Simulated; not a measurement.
# GaF3: a trial structure relaxed, part 4 of 4

Where does this trial cell of GaF3 go when cell and atoms are let free?

DFT PBE, scalar-relativistic, plane waves, PAW. The steps go on from the part before.

## (5) Changing settings: ecutwfc 200 eV, dr2_threshold 1.0e-08

Input file input.yaml:

```yaml
crystal:
  lattice:
    - [5.164625129, 0.0, 0.0]
    - [-2.5823125645, 4.4726965628, 0.0]
    - [0.0, 0.0, 4.9280059762]
  atoms:
    - { symbol: Ga, position: [0.3333333333, 0.6666666667, 0.25] }
    - { symbol: Ga, position: [0.6666666667, 0.3333333333, 0.75] }
    - { symbol: F, position: [0.0, 0.5, 0.0] }
    - { symbol: F, position: [0.5, 0.5, 0.0] }
    - { symbol: F, position: [0.5, 0.0, 0.0] }
    - { symbol: F, position: [0.0, 0.5, 0.5] }
    - { symbol: F, position: [0.5, 0.5, 0.5] }
    - { symbol: F, position: [0.5, 0.0, 0.5] }
basis:
  ecutwfc: "200 eV"
kpoints:
  mp_grid: { grid: [6, 6, 6] }
hamiltonian:
  xc: pbe
scf:
  occupations: { method: gaussian, width: 0.02 }
  convergence: { dr2_threshold: 1.0e-08 }
output:
  forces: true
  eigenvalues: true
  stress: true
```

Started as:

```
$ dft run input.yaml --threads 1 --pin off --max-ram 2560MiB --backend cpu --events-out ev --progress --plain --runs-dir out
```

What it wrote:

```text
Warning: basis.ecutwfc = 200 eV is below the records' recommended 420 eV, and the density's cutoff is lower with it unless basis.ecutrho_ratio is high enough to keep the records' density cutoff: compare with a run at a higher cutoff
Warning: output.stress: scf.convergence.dr2_threshold = 1e-8 eV is looser than the 8e-10 eV advised for a printed stress (1e-10 eV for each atom of the cell: 8). What an SCF threshold leaves in a stress goes as its square root, and in the free energy as the threshold itself, and one threshold admits the most on a small cell: of the crystals measured, under no hybrid functional and no lock of the moments, on runs that ended without the residual-converged pass, on stresses that held no estimate of that error, the worst erred by over 100 MPa in a component at 1e-7 eV an atom and by under 5 at 1e-10. Set scf.convergence.dr2_threshold to 8e-10 eV or tighter. The threshold is an SCF's pass mark: one that does not reach it within its budget of iterations ends unconverged, or closes short of it on a stop that the run arms, and scf.convergence.dr2_threshold's page says what that costs each kind of run
Warning: RAYON_NUM_THREADS=1 ignored (pool sized by the plan → 1); use --threads N
Engine: dft, aarch64-unknown-linux-gnu
Pseudopotentials: kind: paw
Pseudopotential: Ga, paw, valence charge 13, recommended cutoff 420 eV (normal), Ga.paw
Pseudopotential: F, paw, valence charge 7, recommended cutoff 420 eV (normal), F.paw
Functional definition: PBE
  parameter kappa = 0.804
  parameter beta = 0.06672455060314922
  exchange = pbe_x(kappa = kappa, mu = beta*pi^2/3)
  correlation = pbe_c(beta = beta)
Crystal: 8 atoms, lattice volume = 113.836 Å³
Basis set: ecut = 200 eV, 737 PW (Γ), exchange–correlation on 48×48×48 points (8 copies of the dense FFT grid, shifted against one another)
Bands: 42, of which v1, the nominal top of the filled ones, is band 34 counted from 1 (33 counted from 0)
Symmetry: 24 space group operations
Space group: P63/mmc (ITA 194), of the structure as read, at distance tolerance 4.8e-5 Å
k-points: 28 of 216
Non-local potential: Ga, projectors of the file, l = 0: 2, l = 1: 2, l = 2: 3, l = 3: 1
Non-local potential: F, projectors of the file, l = 0: 2, l = 1: 2, l = 2: 1
PAW form: soft (Blöchl's): semilocal exchange-correlation on the pseudo side does not see the compensation charge
PAW one-centre angular grid: Ga, 590 points (default); XC on 64 Gauss nodes
PAW one-centre angular grid: F, 110 points (default); XC on 64 Gauss nodes
Initial density: superposition of atomic densities (neutral atoms: chi_scale 0, normalization atom), corrected by the library's trained network
Initial wavefunctions: pseudopotential atomic-orbital guess
Functional: x = pbe(κ = 0.804, μ = 0.2195149727645171), c = pbe(β = 0.06672455060314922)
SCF iter   1: F=—  HF=-12345.949480 eV  |F-HF|=—  |Δ(HF+E_count)|=         —  Δρ=2.24e-1  dr2=1.91e1  ethr=1.77e-3  ⟨swp⟩=5.8  Hψ=4137  notcnv=0
preconditioner: auto → Resta (q_TF=auto, 2.504 Å⁻¹)  ε∞=3.5  [insulator: Δε(μ)=0.648 eV  Ē_g=18.154 eV  σ=0.020 eV  W_gap=1.00  n_scr=26 (ndim 8)  ℏωp=28.7 eV  f_vac=0.277  D(μ)=0.00/eV (n_scr^D=0)  ε∞_Penn≈3.5  vacuum switching on, ρ_ref=2.4e-2 e/Å³]
SCF iter   2: F=—  HF=-12334.467260 eV  |F-HF|=—  |Δ(HF+E_count)|=    1.15e1  Δρ=6.22e-2  dr2=8.63e-1  ethr=1.77e-3  ⟨swp⟩=3.0  Hψ=2686  notcnv=0  defer=80
SCF iter   3: F=—  HF=-12334.046546 eV  |F-HF|=—  |Δ(HF+E_count)|=   4.21e-1  Δρ=2.33e-2  dr2=1.77e-1  ethr=1.27e-3  ⟨swp⟩=2.0  Hψ=2054  notcnv=0  defer=24
automatic band count: iteration 3 solves 40 bands in place of 42: the levels show a gap, and the empty bands left out lie too high to hold charge; the band table lists the bands solved (type scf.n_extra_bands for more)
SCF iter   4: F=—  HF=-12334.047624 eV  |F-HF|=—  |Δ(HF+E_count)|=   1.08e-3  Δρ=3.34e-3  dr2=9.02e-3  ethr=2.60e-4  ⟨swp⟩=2.0  Hψ=1241  notcnv=0  defer=24
SCF iter   5: F=—  HF=-12334.045088 eV  |F-HF|=—  |Δ(HF+E_count)|=   2.54e-3  Δρ=4.88e-4  dr2=1.54e-4  ethr=1.33e-5  ⟨swp⟩=2.0  Hψ=1737  notcnv=0  defer=24
SCF iter   6: F=—  HF=-12334.045365 eV  |F-HF|=—  |Δ(HF+E_count)|=   2.78e-4  Δρ=9.67e-5  dr2=4.73e-6  ethr=2.27e-7  ⟨swp⟩=2.2  Hψ=1878  notcnv=0  defer=24
SCF iter   7: F=—  HF=-12334.043688 eV  |F-HF|=—  |Δ(HF+E_count)|=   1.68e-3  Δρ=4.54e-5  dr2=8.32e-7  ethr=6.96e-9  ⟨swp⟩=2.0  Hψ=2070  notcnv=0  defer=24
SCF iter   8: F=—  HF=-12334.043688 eV  |F-HF|=—  |Δ(HF+E_count)|=   4.85e-7  Δρ=6.10e-6  dr2=2.58e-8  ethr=1.22e-9  ⟨swp⟩=2.7  Hψ=2112  notcnv=0  defer=24
SCF iter   9: F=-12334.043688 eV  HF=-12334.043688 eV  |F-HF|=1.92e-9  |Δ(HF+E_count)|=   6.92e-8  Δρ=1.31e-6  dr2=1.12e-9  ethr=1.47e-11  ⟨swp⟩=7.6  Hψ=3747  notcnv=0
SCF 1 converged in 9 iterations: F = -12334.043688 eV  dr2 = 1.12e-9
SCF converged after 9 iterations
Free energy (F): -12334.043688 eV
Harris-Foulkes:  -12334.043688 eV  (|F-HF|=1.92e-9)
Internal energy: -12334.043688 eV  (E = F + TS)
E sigma→0 (E₀):  -12334.043688 eV
Fermi energy:    1.753883 eV
--- Per-component energies (eV) ---
  E_band       = -659.789673
  E_kinetic    = 1655.746474
  E_local      = -9160.750439  (includes V_loc(G=0)·N_el)
  E_nonlocal   = 1237.907149
  E_hartree    = 3893.600872
  E_xc         = -658.281185
  E_vxc        = -784.404421  (∫ρ·V_xc dr)
  E_paw        = -5230.837382  (= ΣΔE_a)
  E_vpaw       = -1395.626906  (= ΣTr[D̂ρ^β])
  E_aug_tail   = 0.138472  (compensation charges beyond the density's cutoff)
  E_ewald      = -4071.567648
  E_smearing   = -0.000000  (= −TS)
  E_closure    = 0.000000  (closes the sum)
  Σ components = -12334.043688   (vs F -12334.043688, Δ=0.00e0)
--- Forces (eV/Å), atoms counted from 1 ---
  atom   1  Ga     0.00000000    -0.00000000     0.00000000
  atom   2  Ga    -0.00000000     0.00000000     0.00000000
  atom   3  F      0.00000000     0.00000000    -0.00000000
  atom   4  F      0.00000000    -0.00000000     0.00000000
  atom   5  F     -0.00000000    -0.00000000     0.00000000
  atom   6  F      0.00000000     0.00000000     0.00000000
  atom   7  F      0.00000000     0.00000000     0.00000000
  atom   8  F     -0.00000000     0.00000000     0.00000000
  max |Σ_I F_I| component: 4.63e-18 eV/Å
--- Stress (GPa, compression-positive) ---
       14.387714       0.000000       0.000000
        0.000000      14.387714       0.000000
        0.000000       0.000000      10.658126
  P = ⅓ Tr σ = 13.1445 GPa (131.445 kbar)
--- Band table (eV; the first three rows and the last of 28) ---
  k-point 0: bands = ["-22.7028", "-22.1385", "-22.1385", "-22.0217", "-21.6812", "-21.6812", "-16.7041", "-16.7041", "-16.5061", "-16.5061", "-16.4675", "-16.4675", "-16.4228", "-16.3713", "-16.3592", "-16.3592", "-7.7026", "-4.9674", "-4.0416", "-4.0416", "-3.3102", "-2.1479", "-2.1479", "-1.6724", "-1.6724", "-0.5832", "-0.5832", "-0.5756", "-0.3508", "-0.0126", "-0.0126", "0.5127", "0.6688", "0.6688", "2.7035", "9.3830", "9.4543", "10.2032", "10.2032", "11.7299"]
  k-point 1: bands = ["-22.6436", "-22.0679", "-22.0628", "-22.0628", "-21.7116", "-21.7116", "-16.5264", "-16.5264", "-16.5239", "-16.4427", "-16.4285", "-16.4285", "-16.4231", "-16.4231", "-16.3317", "-16.3317", "-7.5474", "-4.9664", "-3.8305", "-3.8305", "-3.2052", "-2.1164", "-2.1164", "-1.5209", "-1.5209", "-0.5288", "-0.4160", "-0.4160", "-0.2017", "0.1117", "0.1117", "0.4840", "0.7103", "0.7103", "3.2087", "8.5864", "9.5751", "10.5814", "10.5814", "12.3931"]
  k-point 2: bands = ["-22.4676", "-22.1506", "-21.9895", "-21.9895", "-21.7752", "-21.7752", "-16.5113", "-16.5113", "-16.4702", "-16.4702", "-16.4053", "-16.3754", "-16.3521", "-16.3521", "-16.2445", "-16.2445", "-6.9424", "-5.4933", "-3.3562", "-3.3562", "-2.4690", "-1.8681", "-1.8681", "-1.8584", "-1.8584", "-0.9453", "-0.8539", "-0.8539", "-0.1569", "0.4137", "0.4376", "0.4376", "0.5972", "0.5972", "4.4979", "7.3198", "10.1279", "11.3583", "11.3583", "12.1063"]
  k-point 27: bands = ["-22.2409", "-22.2409", "-22.0936", "-22.0936", "-21.9209", "-21.9209", "-16.7569", "-16.7569", "-16.6631", "-16.6631", "-16.5479", "-16.5479", "-16.5049", "-16.5049", "-16.4003", "-16.4003", "-5.0632", "-5.0632", "-3.8429", "-3.8429", "-2.6509", "-2.6509", "-1.5963", "-1.5963", "-1.5835", "-1.5835", "-1.2573", "-1.2573", "-0.9929", "-0.9929", "-0.6698", "-0.6698", "-0.5472", "-0.5472", "7.0432", "7.0432", "10.0664", "10.0664", "11.1675", "11.1675"]
```

Run time: 2.9 s. Hardware: 1 thread of Arm Neoverse V1, shared host; peak memory 0.31 GiB.

| run | ending | energy change | pressure (GPa) | gap (eV) | force (eV/Å) | cycles | time |
| --- | --- | --- | --- | --- | --- | --- | --- |
| step 4 | converged | 0 | 0.0 | 2.70 | 0.00 | - | 30 s |
| variant | converged | +10.58 eV/atom | 13.1 | 1.90 | 0.00 | 9 | 2.9 s |

Changing the cutoff and convergence setting moves the energy by +10.58 eV/atom, and the pressure goes from 0.0 to 13.1 GPa and the gap on the mesh goes from 2.70 to 1.90 eV. The lower cutoff gives the higher energy: the smaller basis describes the state less well. The log warns that the cutoff is under what these potentials recommend, so the shift is basis error. These settings are too coarse to quote as the system's properties.

## (6) Outcome

This closing draws on all 4 parts. Changes of volume or cell count from the first structure of part 1.

```
                                                              quantity                                                                       value
                                symmetry at the end (tolerance 0.02 Å)                                              space group P6_3/mmc (No. 194)
                                                     conventional cell  a = 5.165 Å, b = 5.165 Å, c = 4.928 Å, α = 90.00°, β = 90.00°, γ = 120.00°
                                                                volume                                                               14.23 Å³/atom
energy over the elements (uncorrected; H, N, O, F and Cl as molecules)                                                               -2.38 eV/atom
                                                       gap on the mesh                                                                     2.70 eV
```

In words: The symmetry goes from space group P-6m2 (No. 187) to space group P6_3/mmc (No. 194), and the volume per atom grows by 12.3 % from the first guess. A negative formation energy is needed for stability but isn't enough; other structures and compounds were not set against it here. No finished test with a distortion of lower symmetry is shown, so the end may be a saddle point.
